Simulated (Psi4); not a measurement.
**SiF4 (SMILES F[Si](F)(F)F): B3LYP/6-311+G(d,p)**

What is the vertical electron affinity of SiF4 at B3LYP/6-311+G**? 

The results are computed with Psi4 1.11.

2 further runs of the same task are left out: 2 set aside as unsound or not needed.

### Step 1. The structure to begin with

SiF4 has 5 atoms, charge 0, and is taken as a singlet. As SMILES, `F[Si](F)(F)F`. Geometry: relaxed at PBE0-D4/def2-TZVP.

Bond lengths: F1–Si2 1.562 Å, Si2–F3 1.562 Å, Si2–F4 1.562 Å, Si2–F5 1.562 Å. Angles: F1–Si2–F3 109.5°, F1–Si2–F4 109.5°, F1–Si2–F5 109.5°, F3–Si2–F4 109.5°, F3–Si2–F5 109.5°, F4–Si2–F5 109.5°.

### Step 2. Energy and forces at B3LYP/6-311+G(d,p)

job.in reads:

```
memory 1600 mb

molecule {
  0 1
  F
  Si 1 R2
  F 2 R3 1 A3
  F 2 R4 1 A4 3 D4
  F 2 R5 1 A5 3 D5

  R2 = 1.561773
  R3 = 1.561777
  A3 = 109.46955
  R4 = 1.561773
  A4 = 109.472
  D4 = -120.00035
  R5 = 1.561779
  A5 = 109.47197
  D5 = 120.00071
  symmetry c1
  no_reorient
  no_com
}

set {
  basis                6-311+G**
  reference            rks
  puream               true
  e_convergence        1e-09
  d_convergence        1e-08
  scf_type             pk
  dft_radial_points    99
  dft_spherical_points 590
}

gradient('b3lyp')
```

Run with:

```
$ psi4 job.in job.out -n 1
```

job.out:

```text
[...]
  Running in c1 symmetry.
[...]
  Nuclear repulsion =  271.610953926185402
[...]
  Multiplicity = 1
[...]
  Nalpha       = 25
  Nbeta        = 25
[...]
    Number of basis functions: 118
[...]
   @RKS iter   1:  -689.08577170356023   -3.15286e-01   7.00112e-03 ADIIS/DIIS
[...]
   @RKS iter   9:  -689.26720008182656   -4.66116e-12   5.06833e-09 DIIS
[...]
    Orbital Energies [Eh]
    ---------------------
    Doubly Occupied:
       1A    -66.268851     2A    -24.728094     3A    -24.728093
       4A    -24.728092     5A    -24.728087     6A     -5.433548
       7A     -3.792692     8A     -3.792692     9A     -3.792692
      10A     -1.285556    11A     -1.248813    12A     -1.248811
      13A     -1.248810    14A     -0.636278    15A     -0.566421
      16A     -0.566419    17A     -0.566419    18A     -0.511496
      19A     -0.511493    20A     -0.501830    21A     -0.501830
      22A     -0.501830    23A     -0.464541    24A     -0.464540
      25A     -0.464540
[...]
  @RKS Final Energy:  -689.26720008182656
   => Energetics <=
    Nuclear Repulsion Energy =            271.6109539261854025
    One-Electron Energy =               -1498.7718182893804624
    Two-Electron Energy =                 588.8015797372208908
    DFT Exchange-Correlation Energy =     -50.9079154558524323
    Empirical Dispersion Energy =           0.0000000000000000
    VV10 Nonlocal Energy =                  0.0000000000000000
    Total Energy =                       -689.2672000818265587
[...]
 Multipole Moments:
 ------------------------------------------------------------------------------------
     Multipole            Electronic (a.u.)      Nuclear  (a.u.)        Total (a.u.)
 ------------------------------------------------------------------------------------
 L = 1.  Multiply by 2.5417464519 to convert [e a0] to [Debye]
 Dipole X            :         -0.0000081           -0.0000001           -0.0000082
 Dipole Y            :          0.0000005           -0.0000001            0.0000004
 Dipole Z            :         -0.0000043            0.0000001           -0.0000042
 Magnitude           :                                                    0.0000092
[...]
  -Total Gradient:
     Atom            X                  Y                   Z
    ------   -----------------  -----------------  -----------------
       1       -0.000004725818    -0.000045502964     0.018915159923
       2       -0.000004209174     0.000000687402    -0.000002905454
       3        0.000026335304     0.017871759264    -0.006309274344
       4        0.015497642308    -0.008951941247    -0.006300222522
       5       -0.015404941783    -0.008921007087    -0.006278358673
[...]
```

Wall time 14 s (1 thread of Intel Xeon 6975P-C (Granite Rapids), shared host); peak memory 0.7 GiB.

### Step 3. The doublet anion: the energy at UB3LYP/6-311+G(d,p)

input.json reads:

```json
{
  "schema_name": "qcschema_input",
  "schema_version": 1,
  "molecule": {
    "schema_name": "qcschema_molecule",
    "schema_version": 2,
    "symbols": ["F", "Si", "F", "F", "F"],
    "geometry": [0.27060878, -1.49653081, 2.52932283, 0.0, 0.0, 0.0, -1.97873223, 2.16264037, 0.34345772, -0.901834, -1.82889584, -2.13357638, 2.60995744, 1.16278628, -0.73920417],
    "molecular_charge": -1,
    "molecular_multiplicity": 2,
    "fix_symmetry": "c1"
  },
  "driver": "energy",
  "model": {
    "method": "b3lyp",
    "basis": "6-311+G**"
  },
  "keywords": {
    "reference": "uks",
    "puream": true,
    "e_convergence": 1e-09,
    "d_convergence": 1e-08,
    "scf_type": "pk",
    "dft_radial_points": 99,
    "dft_spherical_points": 590,
    "maxiter": 100,
    "scf_properties": ["LOWDIN_CHARGES", "DIPOLE", "MULLIKEN_CHARGES"]
  }
}
```

Run with:

```
$ psi4 --qcschema input.json -n 1 --memory 1600MB
```

stdout, shortened:

```text
[...]
  Running in c1 symmetry.
[...]
  Nuclear repulsion =  271.610939672797542
[...]
  Multiplicity = 2
[...]
  Nalpha       = 26
  Nbeta        = 25
[...]
    Number of basis functions: 118
[...]
   @UKS iter   1:  -688.94514863945096   -1.74663e-01   8.01337e-03 ADIIS/DIIS
[...]
   @UKS iter  11:  -689.24343515363933   -6.82121e-12   4.98225e-09 DIIS
[...]
   @S^2 Observed:                7.501347383E-01
[...]
  @UKS Final Energy:  -689.24343515363933
   => Energetics <=
    Nuclear Repulsion Energy =            271.6109396727975422
    One-Electron Energy =               -1508.1669760636875708
    Two-Electron Energy =                 598.3388512206211090
    DFT Exchange-Correlation Energy =     -51.0262499833703771
    Empirical Dispersion Energy =           0.0000000000000000
    VV10 Nonlocal Energy =                  0.0000000000000000
    Total Energy =                       -689.2434351536393251
[...]
 Multipole Moments:
 ------------------------------------------------------------------------------------
     Multipole            Electronic (a.u.)      Nuclear  (a.u.)        Total (a.u.)
 ------------------------------------------------------------------------------------
 L = 1.  Multiply by 2.5417464519 to convert [e a0] to [Debye]
 Dipole X            :          0.0000057            0.0000000            0.0000057
 Dipole Y            :         -0.0000084           -0.0000000           -0.0000084
 Dipole Z            :          0.0000064           -0.0000000            0.0000064
 Magnitude           :                                                    0.0000120
[...]
  Mulliken Charges: (a.u.)
   Center  Symbol    Alpha    Beta     Spin     Total
       1     F     4.39435  4.70083 -0.30647 -0.09518
       2    SI     8.42259  6.19669  2.22590 -0.61928
       3     F     4.39435  4.70083 -0.30647 -0.09518
       4     F     4.39435  4.70083 -0.30647 -0.09518
       5     F     4.39435  4.70083 -0.30648 -0.09518
   Total alpha = 26.00000, Total beta = 25.00000, Total charge = -1.00000
  Lowdin Charges: (a.u.)
   Center  Symbol    Alpha    Beta     Spin     Total
       1     F     4.70556  4.65210  0.05345 -0.35766
[...]
```

The result, in JSON:

```text
{
 "driver": "energy",
 "model": {
  "method": "b3lyp",
  "basis": "6-311+G**"
 },
 "success": true,
 "return_result": -689.2434351536393,
 "properties": {
  "calcinfo_nbasis": 118,
  "calcinfo_nmo": 118,
  "calcinfo_nalpha": 26,
  "calcinfo_nbeta": 25,
  "calcinfo_natom": 5,
  "nuclear_repulsion_energy": 271.61093967279754,
  "return_energy": -689.2434351536393,
  "scf_one_electron_energy": -1508.1669760636876,
  "scf_two_electron_energy": 598.3388512206211,
  "scf_xc_energy": -51.02624998337038,
  "scf_dipole_moment": [5.680916633665767e-06, -8.421401790970062e-06, 6.442856340937997e-06],
  "scf_total_energy": -689.2434351536393,
  "scf_iterations": 11
 }
}
```

Run time: 15 s. Hardware: 1 thread of Intel Xeon 6975P-C (Granite Rapids), shared host; peak memory 0.71 GiB.

### Step 4. Summary of results

Level: B3LYP/6-311+G**.

| quantity | value |
| --- | --- |
| singlet SiF4: total energy | -689.26720 Eh |
| singlet SiF4: dipole moment | 0.00 D |
| singlet SiF4: HOMO energy | -12.64 eV |
| singlet SiF4: LUMO energy | -0.90 eV |
| singlet SiF4: HOMO–LUMO gap | 11.74 eV |
| singlet SiF4: largest force on an atom | 0.976 eV/Å |
| doublet anion: total energy | -689.24344 Eh |
| doublet anion: HOMO energy (highest over α and β) | 2.13 eV |
| doublet anion: LUMO energy (lowest over α and β) | 3.16 eV |
| doublet anion: ⟨S²⟩ | 0.750 |
| vertical electron affinity (to the doublet anion) | -0.647 eV |

What this shows: The anion lies 0.65 eV (62.4 kJ/mol) above the neutral: the electron isn't bound at this level, and such a value depends on the basis. The largest force (singlet SiF4) is 0.98 eV/Å: the shape isn't a stationary point for this species at this level. Mulliken charges (doublet anion) run from -0.62 on Si2 to -0.10 on F1; in a basis this large or diffuse they mean little. The HOMO (doublet anion) lies at positive energy, 2.13 eV; only total energies tell whether the electron is bound.
